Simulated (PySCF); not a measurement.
# C₆H₈BNO: runs on many settings, part 2 of 2

PySCF 2.14.0. Atoms count from 0. The steps go on from the part before.

## Step 4: NMR shieldings: LDA/def2-SVPD in cyclohexane

What the job is given:

```
{"job": {"kind": "nmr", "xc": "LDA", "basis": "def2-SVPD", "solvent": "cyclohexane", "pop": true, "scf": {"level_shift": 0.2, "aux": "def2-universal-jkfit"}}, "charge": 0, "multiplicity": 1}
C     -1.914322     1.056709     0.581905
B     -0.453045     0.545049     0.239810
C      0.793947     1.404108     0.395169
C      2.016247     0.901084     0.082680
C      2.145860    -0.430926    -0.393153
C      1.063314    -1.222273    -0.543991
N     -0.211077    -0.795208    -0.251780
C     -1.222105    -1.719002    -0.457186
O     -1.065538    -2.839031    -0.862396
H     -2.389112     0.459234     1.359017
H     -2.573993     1.027567    -0.284306
H     -1.902918     2.084415     0.936116
H      0.744759     2.424088     0.753429
H      2.918636     1.490750     0.183991
H      3.122157    -0.818175    -0.638097
H      1.133532    -2.239560    -0.904563
H     -2.213338    -1.316800    -0.206555
```

With the program's defaults for keys left out, this is: GIAO LDA/def2-SVPD NMR shielding, non-relativistic, IEF-PCM cyclohexane.

Log:

```text
final grid: 143632 points
cycle   1  E = -384.4945614476  dE =  1.187e+00  |g| = 9.182e-01  |ddm| = 1.612e+01
cycle   2  E = -384.1722619030  dE =  3.223e-01  |g| = 1.655e+00  |ddm| = 4.898e+00
cycle   3  E = -384.6397420553  dE = -4.675e-01  |g| = 4.418e-01  |ddm| = 2.266e+00
cycle   4  E = -384.6822864270  dE = -4.254e-02  |g| = 1.264e-01  |ddm| = 1.051e+00
cycle   5  E = -384.6860842332  dE = -3.798e-03  |g| = 1.884e-02  |ddm| = 2.694e-01
cycle   6  E = -384.6862241208  dE = -1.399e-04  |g| = 1.144e-02  |ddm| = 6.735e-02
cycle   7  E = -384.6862514664  dE = -2.735e-05  |g| = 4.709e-03  |ddm| = 5.854e-02
cycle   8  E = -384.6862562616  dE = -4.795e-06  |g| = 1.692e-03  |ddm| = 1.950e-02
cycle   9  E = -384.6862569260  dE = -6.644e-07  |g| = 4.372e-04  |ddm| = 5.488e-03
cycle  10  E = -384.6862569961  dE = -7.019e-08  |g| = 1.417e-04  |ddm| = 2.231e-03
cycle  11  E = -384.6862570073  dE = -1.111e-08  |g| = 5.915e-05  |ddm| = 8.521e-04
cycle  12  E = -384.6862570099  dE = -2.634e-09  |g| = 2.580e-05  |ddm| = 3.458e-04
cycle  13  E = -384.6862570106  dE = -6.769e-10  |g| = 1.834e-05  |ddm| = 1.199e-04
level shift removed, Fock matrix diagonalised once more
converged SCF energy = -384.6862570106

GIAO shielding tensors (ppm)
atom      isotropic    diamagn.    paramagn.     s11        s22        s33       span
  0 C      191.553     226.493     -34.941    184.547    194.239    195.872     11.325
  1 B       61.797     236.921    -175.124      8.311     55.232    121.848    113.537
  2 C       54.713     212.985    -158.272    -61.069     42.648    182.560    243.629
  3 C       45.720     332.580    -286.860    -66.178     25.728    177.610    243.788
  4 C       75.730     366.406    -290.676    -18.819     70.025    175.984    194.802
  5 C       64.637     230.484    -165.846    -29.432     51.808    171.536    200.968
  6 N       55.039     260.661    -205.621    -41.020    -17.582    223.720    264.739
  7 C       24.674     265.769    -241.094    -60.020     40.151     93.892    153.913
  8 O     -122.498     387.058    -509.556   -527.001   -222.502    382.008    909.009
  9 H       30.309      26.055       4.254     25.738     28.887     36.301     10.563
 10 H       30.308      26.073       4.235     25.739     28.887     36.299     10.559
 11 H       30.247      33.331      -3.085     25.750     28.844     36.146     10.395
 12 H       23.779      38.805     -15.026     20.000     22.959     28.376      8.376
 13 H       23.286      27.564      -4.278     21.181     21.592     27.084      5.904
 14 H       24.396      23.292       1.105     21.790     23.985     27.414      5.624
 15 H       22.795      35.365     -12.570     18.430     22.618     27.338      8.909
 16 H       21.475      35.474     -13.999     16.031     21.054     27.341     11.309
```

It took 30 s on 1 thread of Arm Neoverse V1, shared host; peak memory 0.9 GiB.

This run: σ C7 24.7, C3 45.7, C2 54.7, C5 64.6, H16 21.48, H15 22.80 ppm.

## Step 5: Nuclear shieldings: PBE0/pcseg-1

Settings changed since step 4:

```diff
@@ -1,2 +1,2 @@
-{"job": {"kind": "nmr", "xc": "LDA", "basis": "def2-SVPD", "solvent": "cyclohexane", "pop": true, "scf": {"level_shift": 0.2, "aux": "def2-universal-jkfit"}}, "charge": 0, "multiplicity": 1}
+{"job": {"kind": "nmr", "xc": "PBE0", "basis": "pcseg-1", "pop": true, "scf": {"guess": "vsap"}, "grid": 3}, "charge": 0, "multiplicity": 1}
 C     -1.914322     1.056709     0.581905
```

Level: GIAO PBE0/pcseg-1 NMR shielding, non-relativistic, gas phase.

Log:

```text
final grid: 205208 points
cycle   1  E = -376.0008668505  dE =  9.696e+00  |g| = 5.217e+00  |ddm| = 3.326e+01
cycle   2  E = -324.9860575604  dE =  5.101e+01  |g| = 1.302e+01  |ddm| = 3.538e+01
cycle   3  E = -381.8577724600  dE = -5.687e+01  |g| = 4.234e+00  |ddm| = 1.270e+01
cycle   4  E = -383.6628027746  dE = -1.805e+00  |g| = 3.334e+00  |ddm| = 4.820e+00
cycle   5  E = -386.6582252374  dE = -2.995e+00  |g| = 1.881e+00  |ddm| = 4.028e+00
cycle   6  E = -387.7256265651  dE = -1.067e+00  |g| = 5.358e-01  |ddm| = 2.074e+00
cycle   7  E = -387.7621868795  dE = -3.656e-02  |g| = 3.553e-01  |ddm| = 6.953e-01
cycle   8  E = -387.7951118142  dE = -3.292e-02  |g| = 7.217e-02  |ddm| = 3.671e-01
cycle   9  E = -387.7960757625  dE = -9.639e-04  |g| = 3.905e-02  |ddm| = 9.728e-02
cycle  10  E = -387.7964199589  dE = -3.442e-04  |g| = 1.166e-02  |ddm| = 4.260e-02
cycle  11  E = -387.7964472211  dE = -2.726e-05  |g| = 5.109e-03  |ddm| = 1.299e-02
cycle  12  E = -387.7964532618  dE = -6.041e-06  |g| = 1.493e-03  |ddm| = 5.524e-03
cycle  13  E = -387.7964538027  dE = -5.409e-07  |g| = 5.793e-04  |ddm| = 2.332e-03
cycle  14  E = -387.7964538888  dE = -8.605e-08  |g| = 1.513e-04  |ddm| = 7.669e-04
cycle  15  E = -387.7964538928  dE = -4.057e-09  |g| = 6.659e-05  |ddm| = 1.946e-04
cycle  16  E = -387.7964538939  dE = -1.067e-09  |g| = 1.873e-05  |ddm| = 7.213e-05
cycle  17  E = -387.7964538939  dE = -7.026e-11  |g| = 4.975e-06  |ddm| = 1.949e-05
converged SCF energy = -387.7964538939

GIAO shielding tensors (ppm)
atom      isotropic    diamagn.    paramagn.     s11        s22        s33       span
  0 C      194.554     253.930     -59.375    189.667    196.435    197.561      7.893
  1 B       68.975     194.866    -125.891     17.291     65.254    124.380    107.089
  2 C       57.124     260.141    -203.018    -62.374     49.138    184.607    246.981
  3 C       44.324     254.514    -210.191    -77.072     29.862    180.181    257.253
  4 C       78.262     256.268    -178.007    -20.715     79.017    176.484    197.199
  5 C       63.816     252.047    -188.231    -37.428     54.390    174.485    211.913
  6 N       61.037     330.188    -269.152    -31.535    -11.498    226.143    257.678
  7 C       28.966     246.863    -217.898    -69.065     56.559     99.403    168.467
  8 O     -143.555     397.968    -541.524   -545.915   -264.440    379.689    925.604
  9 H       30.929      31.149      -0.220     26.209     29.433     37.147     10.938
 10 H       30.929      31.151      -0.221     26.210     29.434     37.144     10.934
 11 H       30.741      30.993      -0.252     25.987     29.131     37.105     11.117
 12 H       24.511      32.161      -7.650     21.716     23.027     28.790      7.074
 13 H       23.976      30.217      -6.242     21.669     22.987     27.272      5.603
 14 H       25.174      30.469      -5.295     22.144     25.759     27.619      5.475
 15 H       23.396      31.262      -7.866     18.424     24.120     27.644      9.220
 16 H       22.546      29.183      -6.637     16.975     22.884     27.779     10.804
```

It took 41 s on 1 thread of Arm Neoverse V1, shared host; peak memory 0.76 GiB.

This run: δ C7 168.0, C3 152.6, C2 139.8, C5 133.1, H16 9.33, H15 8.48 ppm.

## Step 6: Shielding tensors: PBE0/pcSseg-1 in chloroform

Settings changed since step 5:

```diff
@@ -1,2 +1,2 @@
-{"job": {"kind": "nmr", "xc": "PBE0", "basis": "pcseg-1", "pop": true, "scf": {"guess": "vsap"}, "grid": 3}, "charge": 0, "multiplicity": 1}
+{"job": {"kind": "nmr", "xc": "PBE0", "basis": "pcSseg-1", "solvent": "chloroform", "pop": false}, "charge": 0, "multiplicity": 1}
 C     -1.914322     1.056709     0.581905
```

With the program's defaults for keys left out, this is: GIAO PBE0/pcSseg-1 NMR shielding, non-relativistic, IEF-PCM chloroform.

Log:

```text
coarse grid: 14712 points
cycle   1  E = -387.6185285067  dE =  1.595e+00  |g| = 8.614e-01  |ddm| = 3.809e+00
cycle   2  E = -387.2495403981  dE =  3.690e-01  |g| = 1.626e+00  |ddm| = 1.844e+00
cycle   3  E = -387.7672939948  dE = -5.178e-01  |g| = 1.897e-01  |ddm| = 1.331e+00
cycle   4  E = -387.7750084202  dE = -7.714e-03  |g| = 6.358e-02  |ddm| = 1.958e-01
cycle   5  E = -387.7757965953  dE = -7.882e-04  |g| = 2.217e-02  |ddm| = 5.622e-02
cycle   6  E = -387.7759126418  dE = -1.160e-04  |g| = 4.983e-03  |ddm| = 1.855e-02
cycle   7  E = -387.7759182737  dE = -5.632e-06  |g| = 1.647e-03  |ddm| = 4.668e-03
final grid: 143632 points
cycle   8  E = -387.8355079818  dE = -2.810e-05  |g| = 1.306e-02  |ddm| = 3.828e-02
cycle   9  E = -387.8354423066  dE =  6.568e-05  |g| = 2.289e-02  |ddm| = 2.516e-02
cycle  10  E = -387.8355425714  dE = -1.003e-04  |g| = 2.735e-03  |ddm| = 1.655e-02
cycle  11  E = -387.8355441768  dE = -1.605e-06  |g| = 2.933e-04  |ddm| = 1.961e-03
cycle  12  E = -387.8355441906  dE = -1.383e-08  |g| = 1.861e-04  |ddm| = 3.999e-04
cycle  13  E = -387.8355441994  dE = -8.770e-09  |g| = 4.029e-05  |ddm| = 1.686e-04
cycle  14  E = -387.8355441997  dE = -3.511e-10  |g| = 1.071e-05  |ddm| = 3.231e-05
converged SCF energy = -387.8355441997

GIAO shielding tensors (ppm)
atom      isotropic    diamagn.    paramagn.     s11        s22        s33       span
  0 C      185.817     254.248     -68.431    179.978    187.592    189.880      9.902
  1 B       61.510     192.217    -130.707      8.497     56.343    119.690    111.192
  2 C       46.331     260.650    -214.319    -77.818     40.331    176.480    254.298
  3 C       31.591     254.119    -222.528    -94.299     17.003    172.069    266.367
  4 C       67.374     255.680    -188.306    -35.244     68.004    169.361    204.604
  5 C       52.396     250.977    -198.581    -51.814     43.501    165.501    217.315
  6 N       44.782     331.183    -286.402    -51.236    -28.972    214.553    265.789
  7 C       12.898     245.620    -232.722    -86.033     35.895     88.832    174.865
  8 O     -149.704     400.148    -549.852   -547.455   -275.375    373.720    921.175
  9 H       30.712      30.906      -0.194     25.937     29.169     37.029     11.092
 10 H       30.712      30.907      -0.196     25.939     29.170     37.027     11.088
 11 H       30.676      30.821      -0.145     25.930     29.094     37.004     11.073
 12 H       24.316      32.325      -8.009     21.434     22.870     28.646      7.212
 13 H       23.657      30.197      -6.540     21.298     22.662     27.011      5.714
 14 H       24.838      30.313      -5.475     21.769     25.459     27.288      5.519
 15 H       23.206      31.451      -8.245     18.139     23.828     27.652      9.513
 16 H       22.299      28.892      -6.593     16.577     22.526     27.793     11.216
```

It took 30 s on 1 thread of Arm Neoverse V1, shared host; peak memory 0.97 GiB.

This run: δ C7 174.7, C3 156.0, C2 141.3, C5 135.2, H16 9.40, H15 8.49 ppm.

## Step 7: Run by run: NMR shifts

Isotropic shieldings (ppm) of some atoms, chosen among heavy atoms and hydrogens apart, with basis size and wall time:

```
                         run    C7    C3    C5    H16    H14    N6      O8  functions  time
               PBE0/pcSseg-1  15.6  32.6  52.4  22.37  25.02  45.2  -176.9        193  31 s
LDA/def2-SVPD in cyclohexane  24.7  45.7  64.6  21.48  24.40  55.0  -122.5        247  30 s
                PBE0/pcseg-1  29.0  44.3  63.8  22.55  25.17  61.0  -143.6        166  41 s
 PBE0/pcSseg-1 in chloroform  12.9  31.6  52.4  22.30  24.84  44.8  -149.7        193  30 s
```

## Step 8: Outcome

What follows sums up all 2 parts.

| quantity | value |
| --- | --- |
| ¹³C shifts against TMS (PBE0/pcSseg-1) | 171.3, 154.3, 141.0, 134.6, 119.4, 1.5 ppm |
| ¹H shifts against TMS (PBE0/pcSseg-1, means over atoms taken as alike) | 9.34, 8.48, 7.89, 7.32, 6.69, 0.96 ppm |
| ¹¹B shifts against BF3·OEt2 (PBE0/pcSseg-1) | 38.0 ppm |
| ¹⁵N shifts against NH3 (PBE0/pcSseg-1) | 222.5 ppm |
| ¹⁷O shifts against H2O (PBE0/pcSseg-1) | 513.0 ppm |
| lowest singlet (PBE0/def2-SVPD) | 4.23 eV (293 nm), f = 0.121 |
| lowest triplet | 2.88 eV |
| range of the shielding of O8 (PBE0/pcSseg-1 runs) | -176.9 to -149.7 ppm |

**Reading.** Single values in the summary come from the first sound run of each kind (PBE0/pcSseg-1; PBE0/def2-SVPD), which need not be the best level. The most deshielded carbon is C7 (amide carbonyl carbon), at 171.3 ppm: it is a carbonyl in resonance with an O or N lone pair, the region of acids, esters and amides. At PBE0/pcSseg-1: The widest tensor belongs to O8: span 966 ppm, with a paramagnetic part of -576 ppm. The first singlet state (HOMO→LUMO 0.97) lies at 4.23 eV and is bright. The lowest triplet lies 1.35 eV below the lowest singlet (triplets in Tamm-Dancoff, singlets in full TDDFT). At one level, PBE0/pcSseg-1: In ppm, O8 moves most: its shielding spreads over 27.2 ppm, from -176.9 (PBE0/pcSseg-1) to -149.7 (PBE0/pcSseg-1 in chloroform).
